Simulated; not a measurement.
# SVWN5/def2-TZVPPD (core potential) run of AgBr (silver bromide)

What is the electronic atomisation energy of AgBr (silver bromide) at SVWN5/def2-TZVPPD (core potential)? 

Program for the calculation: unnamed code.

19 further runs of the same task are left out: 19 set aside as unsound or not needed.

## Step 1: The molecule

The species is AgBr (2 atoms), meant as a singlet with charge 0. SMILES: `[Br][Ag]`. The coordinates come from a PBE0-D4/def2-TZVP relaxation.

Bond lengths: Br1–Ag2 2.409 Å.

## Step 2: A single-point energy at SVWN5/def2-TZVPPD (core potential)

Input file in.yaml:

```yaml
basis:
  gaussian: {orbitals: def2-TZVPPD.json}
crystal:
  periodic: [false, false, false]
  atoms:
    - {symbol: Br, position_ang: [1.040000, -0.393400, 0.519100]}
    - {symbol: Ag, position_ang: [-1.010500, 0.333200, -0.515000]}
hamiltonian: {xc: {name: SVWN5}}
accuracy: high
output: {orbitals: {seedname: orbitals}}
```

The basis set def2-TZVPPD is read from a file made from the Basis Set Exchange's data (not shown).

Started as:

```bash
dft run in.yaml --threads 1 --pin off --max-ram 3480MiB --events-out events.jsonl --progress --plain --runs-dir runs
```

The program printed:

```text
Warning: RAYON_NUM_THREADS=1 ignored (pool sized by the plan → 1); use --threads N
Functional definition: SVWN5
  name "SVWN5"
  exchange = slater_x
  correlation = vwn5_c
1505 factors; integrals over basis functions are off by at most 4.1e-9 eV
mean field evaluation 1: about -73942.5837 eV, gradient 2.5e1 eV
mean field evaluation 2: about -73936.9051 eV, gradient 5.4e1 eV
mean field evaluation 4: about -73943.8211 eV, gradient 4.9e0 eV
mean field evaluation 8: about -73943.8824 eV, gradient 1.9e-1 eV
mean field evaluation 16: about -73943.8825 eV, gradient 3.8e-6 eV
mean field -73943.88250917 eV, -2717.3875612482 hartree, gradient 3.8e-8 eV, S^2 0.000000; 0 other end points of the search recorded, 0 dependent functions left out
reference -73943.88251338 eV, -2717.3875614030 hartree; 27, 27 occupied and 86, 86 virtual orbitals, 1505 factors
Total energy: -73943.88251338 eV, -2717.3875614030 hartree
```

Wall time 4.8 s (1 thread of Arm Neoverse V1, shared host); peak memory 0.23 GiB.

## Step 3: The Ag atom, same level

Input file input.yaml:

```yaml
crystal:
  periodic: [false, false, false]
  atoms:
    - {symbol: Ag, position_ang: [0.000000, 0.000000, 0.000000]}
basis:
  gaussian:
    orbitals: def2-TZVPPD.json
magnetization:
  spin_polarized: true
  initial_magnetization: 1
hamiltonian:
  xc: {name: SVWN5}
accuracy: high
```

The basis set def2-TZVPPD is read from a file made from the Basis Set Exchange's data (not shown).

Run the same way, it converges to -146.70988 Eh (log not shown).

## Step 4: The Br atom at the same level

Input file input.yaml:

```yaml
crystal:
  periodic: [false, false, false]
  atoms:
    - {symbol: Br, position_ang: [0.000000, 0.000000, 0.000000]}
basis:
  gaussian: {orbitals: def2-TZVPPD.json}
magnetization: {spin_polarized: true, initial_magnetization: 1}
hamiltonian: {xc: {name: SVWN5}}
accuracy: high
```

The basis set def2-TZVPPD is read from a file made from the Basis Set Exchange's data (not shown).

Run the same way, it converges to -2570.54971 Eh (log not shown).

## Step 5: What came out

At SVWN5/def2-TZVPPD (core potential):

| quantity | value |
| --- | --- |
| molecule: total energy | -2717.38756 Eh |
| molecule: HOMO energy | -6.41 eV |
| molecule: LUMO energy | -4.33 eV |
| molecule: HOMO–LUMO gap | 2.09 eV |
| Ag atom: total energy | -146.70988 Eh |
| Ag atom: ⟨S²⟩ | 0.751 |
| Br atom: total energy | -2570.54971 Eh |
| Br atom: ⟨S²⟩ | 0.751 |
| electronic atomisation energy | 3.483 eV |

What this shows: Taking the molecule apart into free atoms costs 3.48 eV (336 kJ/mol), before zero-point energy and without spin-orbit coupling.
